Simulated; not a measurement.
# SiSb3: one candidate structure

Aim: relax SiSb3 from this start, anti-K3N type (P6_3/mcm, No. 193), and see where it ends.

Computed with an electronic-structure code (DFT PBE, scalar-relativistic, plane waves, PAW, unless a step's input says otherwise).

### 1 The system as given

Symmetry: P6_3/mcm, No. 193, hexagonal system. The conventional cell has a = 6.802 Å, b = 6.802 Å, c = 6.623 Å, α = 90.00°, β = 90.00°, γ = 120.00°. Si (site symmetry -3m) is surrounded by 6 Sb at 2.42 Å. Sb (site symmetry m2m) is surrounded by 2 Si at 2.42 Å.

Coordinates:

```cif
data_structure
_symmetry_space_group_name_H-M 'P6_3/mcm'
_symmetry_Int_Tables_number 193
_cell_length_a 6.8023
_cell_length_b 6.8023
_cell_length_c 6.6226
_cell_angle_alpha 90.000
_cell_angle_beta 90.000
_cell_angle_gamma 120.000
_cell_volume 265.38
loop_
_atom_site_label
_atom_site_type_symbol
_atom_site_symmetry_multiplicity
_atom_site_Wyckoff_symbol
_atom_site_fract_x
_atom_site_fract_y
_atom_site_fract_z
_atom_site_occupancy
Si1 Si 2 b 0.00000 0.00000 0.00000 1
Sb1 Sb 6 g 0.26000 0.00000 0.25000 1
```

This is candidate A: anti-K3N type (P6_3/mcm, No. 193).

### 2 Quick check of gap, pressure and forces (candidate A)

input.yaml

```yaml
crystal:
  lattice:
    - [6.8023091141, 0.0, 0.0]
    - [-3.4011545571, 5.8909724972, 0.0]
    - [0.0, 0.0, 6.6226108754]
  atoms:
    - { symbol: Si, position: [0.0, 0.0, 0.0] }
    - { symbol: Si, position: [0.0, 0.0, 0.5] }
    - { symbol: Sb, position: [0.26, 0.0, 0.25] }
    - { symbol: Sb, position: [0.26, 0.26, 0.75] }
    - { symbol: Sb, position: [0.0, 0.26, 0.25] }
    - { symbol: Sb, position: [0.74, 0.0, 0.75] }
    - { symbol: Sb, position: [0.74, 0.74, 0.25] }
    - { symbol: Sb, position: [0.0, 0.74, 0.75] }
basis:
  ecutwfc: 420
kpoints:
  mp_grid: { grid: [3, 3, 4] }
hamiltonian:
  xc: pbe
scf:
  occupations: { method: gaussian, width: 0.1 }
  lower_state_search: "off"
output:
  forces: true
  stress: true
  eigenvalues: true
```

The run is started by

```bash
$ dft run input.yaml --threads 1 --pin off --max-ram 2560MiB --backend cpu --events-out ev --progress --plain --runs-dir out
```

Log (excerpt; [...] marks lines left out):

```text
Warning: RAYON_NUM_THREADS=1 ignored (pool sized by the plan → 1); use --threads N
[...]
Pseudopotentials: kind: paw
Pseudopotential: Si, paw, valence charge 4, recommended cutoff 420 eV (normal), Si.paw
Pseudopotential: Sb, paw, valence charge 15, recommended cutoff 420 eV (normal), Sb.paw
Functional definition: PBE
[...]
Crystal: 8 atoms, lattice volume = 265.383 Å³
Basis set: ecut = 420 eV, 5195 PW (Γ), exchange–correlation on 96×96×90 points (8 copies of the dense FFT grid, shifted against one another)
Bands: 59, of which v1, the nominal top of the filled ones, is band 49 counted from 1 (48 counted from 0)
Symmetry: 24 space group operations
Space group: P63/mcm (ITA 193), of the structure as read, at distance tolerance 6.4e-5 Å
[...]
Entropy (-TS):   -0.047574 eV (-5.947 meV/atom)
Fermi energy:    7.020995 eV
[...]
--- Forces (eV/Å), atoms counted from 1 ---
  atom   1  Si     0.00000000     0.00000000    -0.00000000
  atom   2  Si     0.00000000     0.00000000    -0.00000000
  atom   3  Sb     4.20827613     0.00000000     0.00000000
  atom   4  Sb     2.10413807     3.64447404     0.00000000
  atom   5  Sb    -2.10413807     3.64447404     0.00000000
  atom   6  Sb    -4.20827613    -0.00000000     0.00000000
  atom   7  Sb    -2.10413807    -3.64447404     0.00000000
  atom   8  Sb     2.10413807    -3.64447404     0.00000000
[...]
--- Stress (GPa, compression-positive) ---
       10.948328       0.000000       0.000000
       -0.000000      10.948328       0.000000
        0.000000       0.000000      20.760216
  P = ⅓ Tr σ = 14.2190 GPa (142.190 kbar)
--- Band table (eV; the first three rows and the last of 9) ---
[...]
```

Wall time 5.8 s (1 thread of Intel Xeon 6975P-C (Granite Rapids), shared host); peak memory 0.57 GiB.

Read-out: pressure 14.2 GPa, largest force 4.21 eV/Å, gap on this mesh none (metal). Stress or forces are large, so a loose relaxation on a coarse mesh comes first.

(Continued in part 2 of 4.)
